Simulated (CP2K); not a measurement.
# GFN0-xTB run of CH5FO2Si2 (SMILES O=C([SiH3])O[SiH2]F)

Aim: the energy difference between two shapes of CH5FO2Si2 at GFN0-xTB, from 2 runs. 

The calculation is run with CP2K 2026.2.

3 further runs of the same task are left out: 3 set aside as unsound or not needed.

## 1. Starting point

The species is CH5FO2Si2 (11 atoms), meant as a singlet with charge 0. As SMILES, `O=C([SiH3])O[SiH2]F`. The shape comes from a force field and isn't a relaxed structure. This is one conformer, not always the lowest.

Bond lengths: O1–C2 1.236 Å, C2–Si3 1.901 Å, C2–O4 1.385 Å, O4–Si5 1.664 Å, Si5–F6 1.630 Å, Si3–H7 1.467 Å, Si3–H8 1.456 Å, Si3–H9 1.526 Å, Si5–H10 1.487 Å, Si5–H11 1.501 Å. Some angles: O1–C2–Si3 117.2°, O1–C2–O4 127.2°, Si3–C2–O4 115.3°, C2–O4–Si5 118.8°, O4–Si5–F6 105.9°, C2–Si3–H7 112.0°, C2–Si3–H8 114.8°, C2–Si3–H9 108.3°, O4–Si5–H10 111.0°, O4–Si5–H11 114.2°.

## 2. Energy and forces at GFN0-xTB

molecule.xyz

```xyz
11

O     -0.772500    -1.465200    -0.365000
C     -0.193400    -0.375800    -0.434700
Si     0.292800     0.241100    -2.166100
O      0.251500     0.404700     0.618900
Si    -0.193900    -0.011100     2.166900
F      0.406300     1.156700     3.132500
H     -0.214800     1.591300    -2.430600
H     -0.081300    -0.647000    -3.257400
H      1.811500     0.380300    -2.215000
H      0.436400    -1.293800     2.577700
H     -1.677200    -0.038200     2.393200
```

run.inp

```
&FORCE_EVAL
    METHOD QS
    &DFT
        CHARGE 0
        MULTIPLICITY 1
        # Quickstep
        &QS
            METHOD XTB
            EPS_DEFAULT 1.0E-10
            &XTB
                GFN_TYPE 0
                CHECK_ATOMIC_CHARGES F
            &END
        &END
        &POISSON
            PERIODIC NONE
            POISSON_SOLVER ANALYTIC
        &END
        &SCF
            SCF_GUESS ATOMIC
            EPS_SCF 1.0E-07
            MAX_SCF 150
            ADDED_MOS 4
            &DIAGONALIZATION
                ALGORITHM STANDARD
            &END
            &MIXING
                METHOD DIRECT_P_MIXING
                ALPHA 0.4
            &END
            &SMEAR ON
                METHOD FERMI_DIRAC
                ELECTRONIC_TEMPERATURE [K] 300
            &END
        &END
        &PRINT
            &MOMENTS
                PERIODIC F
                REFERENCE COM
                MAX_MOMENT 1
            &END
            &MO ON
                ENERGIES T
                OCCUPATION_NUMBERS T
                NDIGITS 6
                &EACH
                    QS_SCF 0
                &END
                ADD_LAST NUMERIC
            &END
            &HIRSHFELD OFF
            &END
        &END
    &END
    # atoms, cell and kinds
    &SUBSYS
        # vacuum box
        &CELL
            ABC [angstrom] 13.5 13.1 16.4
            PERIODIC NONE
        &END
        &TOPOLOGY
            COORD_FILE_NAME molecule.xyz
            COORD_FILE_FORMAT XYZ
            &CENTER_COORDINATES
            &END
        &END
    &END
    &PRINT
        &FORCES ON
        &END
    &END
&END

&GLOBAL
    PROJECT run
    RUN_TYPE ENERGY_FORCE
    PRINT_LEVEL MEDIUM
&END
```

Run with:

```
OMP_NUM_THREADS=1 cp2k.psmp -i run.inp > run.out 2>&1
```

Output:

```text
CP2K| version string:                                       CP2K version 2026.2
[...]
 GLOBAL| Method name                                                        CP2K
[...]
 GLOBAL| Run type                                                   ENERGY_FORCE
[...]
                             - Atoms:                                         11
[...]
                             - Spherical basis functions:                     44
[...]
 Number of electrons:                                                         36
[...]
  Fermi energy:                                                -0.32493661117211
[...]
 TB_DIPOLE| Moment [Debye]          0.13174473       1.12003899      -0.34650111
 TB_DIPOLE| Derivative [a.u.]       0.00000000       0.00000000       0.00000000
[...]
 ENERGY| Total FORCE_EVAL ( QS ) energy [hartree]            -18.989924027822028
 FORCES| Atomic forces [hartree/bohr]
 FORCES|   Atom     x               y               z               |f|
 FORCES|      1  1.51178278E-02  3.39625297E-02  1.29262477E-02   3.93584809E-02
 FORCES|      2  2.71337727E-03 -8.24616780E-03  1.10911643E-02   1.40845882E-02
 FORCES|      3  1.86428168E-02  1.12278699E-02 -1.66874020E-03   2.18266895E-02
 FORCES|      4 -2.63822186E-02 -3.42409596E-02 -1.14225477E-02   4.47094997E-02
 FORCES|      5 -3.17142767E-03 -6.76029810E-03 -1.24924836E-02   1.45540967E-02
 FORCES|      6  7.48167235E-04  1.22249458E-03 -1.79163346E-05   1.43337651E-03
 FORCES|      7 -5.86057809E-04 -3.45348439E-03  1.57478116E-03   3.84056688E-03
 FORCES|      8 -1.78555828E-03 -1.00884134E-03  3.60916586E-03   4.15115134E-03
 FORCES|      9 -1.46861477E-02 -2.22514214E-03  1.71920651E-03   1.49529216E-02
 FORCES|     10 -5.68451288E-03  9.60428888E-03 -2.39908303E-03   1.14154129E-02
 FORCES|     11  1.50737338E-02 -8.22897021E-05 -2.91979470E-03   1.53541337E-02
 FORCES| Sum     1.57859836E-16 -2.90105396E-16  1.11022302E-16
 FORCES| Total atomic force                                       3.48434815E-16
[...]
```

Wall time 0.26 s (1 thread of Arm Neoverse V1, shared host).

## 3. The distorted shape at the same level

molecule.xyz

```xyz
11

O     -0.767449    -1.477566    -0.357724
C     -0.190927    -0.395742    -0.397481
Si     0.292982     0.245735    -2.179243
O      0.277505     0.381905     0.595694
Si    -0.207114    -0.008829     2.159072
F      0.411464     1.178616     3.082664
H     -0.235475     1.603624    -2.418870
H     -0.095930    -0.617443    -3.234868
H      1.833904     0.385325    -2.168924
H      0.439042    -1.281777     2.566752
H     -1.683273    -0.072559     2.372566
```

mol.inp

```
&GLOBAL
 PROJECT mol
 RUN_TYPE ENERGY_FORCE
 PRINT_LEVEL MEDIUM
&END GLOBAL
&FORCE_EVAL
 METHOD QS
 &DFT
  CHARGE 0
  MULTIPLICITY 1
  &QS
   METHOD XTB
   EPS_DEFAULT 1.0E-10
   &XTB
    GFN_TYPE 0
    CHECK_ATOMIC_CHARGES F
   &END XTB
  &END QS
  &POISSON
   PERIODIC NONE
   POISSON_SOLVER ANALYTIC
  &END POISSON
  &SCF
   SCF_GUESS ATOMIC
   EPS_SCF 1.0E-07
   MAX_SCF 150
   ADDED_MOS 4
   &DIAGONALIZATION
    ALGORITHM STANDARD
   &END DIAGONALIZATION
   &MIXING
    METHOD DIRECT_P_MIXING
    ALPHA 0.4
   &END MIXING
   &SMEAR ON
    METHOD FERMI_DIRAC
    ELECTRONIC_TEMPERATURE [K] 300
   &END SMEAR
  &END SCF
  &PRINT
   &MOMENTS
    PERIODIC F
    REFERENCE COM
    MAX_MOMENT 1
   &END MOMENTS
   &MO ON
    ENERGIES T
    OCCUPATION_NUMBERS T
    NDIGITS 6
    &EACH
     QS_SCF 0
    &END EACH
    ADD_LAST NUMERIC
   &END MO
   &HIRSHFELD OFF
   &END HIRSHFELD
  &END PRINT
 &END DFT
 &SUBSYS
  &CELL
   ABC [angstrom] 13.5 13.1 16.3
   PERIODIC NONE
  &END CELL
  &TOPOLOGY
   COORD_FILE_NAME molecule.xyz
   COORD_FILE_FORMAT XYZ
   &CENTER_COORDINATES
   &END CENTER_COORDINATES
  &END TOPOLOGY
 &END SUBSYS
 &PRINT
  &FORCES ON
  &END FORCES
 &END PRINT
&END FORCE_EVAL
```

Run with:

```
OMP_NUM_THREADS=1 cp2k.psmp -i mol.inp -o mol.out
```

Output:

```text
CP2K| version string:                                       CP2K version 2026.2
[...]
 GLOBAL| Method name                                                        CP2K
[...]
 GLOBAL| Run type                                                   ENERGY_FORCE
[...]
                             - Atoms:                                         11
[...]
                             - Spherical basis functions:                     44
[...]
 Number of electrons:                                                         36
[...]
  Fermi energy:                                                -0.31702528882739
[...]
 TB_DIPOLE| Moment [Debye]          0.01081519       1.25839007       0.17747303
 TB_DIPOLE| Derivative [a.u.]       0.00000000       0.00000000       0.00000000
[...]
 ENERGY| Total FORCE_EVAL ( QS ) energy [hartree]            -18.988783018623650
 FORCES| Atomic forces [hartree/bohr]
 FORCES|   Atom     x               y               z               |f|
 FORCES|      1  6.99366836E-03  1.91978646E-02  1.68312220E-02   2.64718612E-02
 FORCES|      2  1.04011549E-02  3.08676248E-03 -2.02569777E-02   2.29794967E-02
 FORCES|      3  2.01509448E-02  1.64151285E-02  1.84881199E-02   3.18955733E-02
 FORCES|      4 -2.62857762E-02 -2.72916511E-02  7.16755076E-03   3.85635843E-02
 FORCES|      5  8.54670888E-04 -7.31608047E-03 -1.44766224E-02   1.62427859E-02
 FORCES|      6  2.04354471E-04  1.79006214E-03  1.02505254E-03   2.07287624E-03
 FORCES|      7  1.84304401E-03 -5.86725365E-03  1.86673583E-03   6.42698835E-03
 FORCES|      8 -3.59904532E-03 -8.17838253E-03 -5.71250089E-03   1.06052692E-02
 FORCES|      9 -1.93181335E-02 -1.98156517E-03 -4.99819218E-04   1.94259286E-02
 FORCES|     10 -5.41033287E-03  8.81945594E-03 -1.58183602E-03   1.04669341E-02
 FORCES|     11  1.41654505E-02  1.32565930E-03 -2.85092476E-03   1.45101734E-02
 FORCES| Sum    -1.75207071E-16 -4.52762827E-16 -6.07153217E-17
 FORCES| Total atomic force                                       4.89262757E-16
[...]
```

It took 0.26 s on 1 thread of Arm Neoverse V1, shared host.

## 4. Results

Level: GFN0-xTB.

| quantity | value |
| --- | --- |
| first shape: total energy | -18.98992 Eh |
| first shape: dipole moment (from atomic charges alone) | 1.18 D |
| first shape: HOMO energy | -10.56 eV |
| first shape: LUMO energy | -7.96 eV |
| first shape: HOMO–LUMO gap | 2.60 eV |
| first shape: dispersion energy | -9.29 kJ/mol |
| first shape: largest force on an atom | 2.299 eV/Å |
| distorted shape: total energy | -18.98878 Eh |
| distorted shape: dipole moment (from atomic charges alone) | 1.27 D |
| distorted shape: HOMO energy | -10.35 eV |
| distorted shape: LUMO energy | -7.75 eV |
| distorted shape: HOMO–LUMO gap | 2.60 eV |
| distorted shape: dispersion energy | -9.34 kJ/mol |
| distorted shape: largest force on an atom | 1.983 eV/Å |
| energy change with the atoms displaced | 0.031 eV |

In words: With the atoms displaced the energy rises by 0.03 eV (3.0 kJ/mol). The first shape isn't relaxed at this level, so the change isn't measured from a minimum. The largest force (first shape) is 2.30 eV/Å: the shape isn't a stationary point for this species at this level. The dipole (first shape) comes from point charges on the atoms alone, without atomic dipoles, so it is partial. The dipole (distorted shape) comes from point charges on the atoms alone, without atomic dipoles, so it is partial.
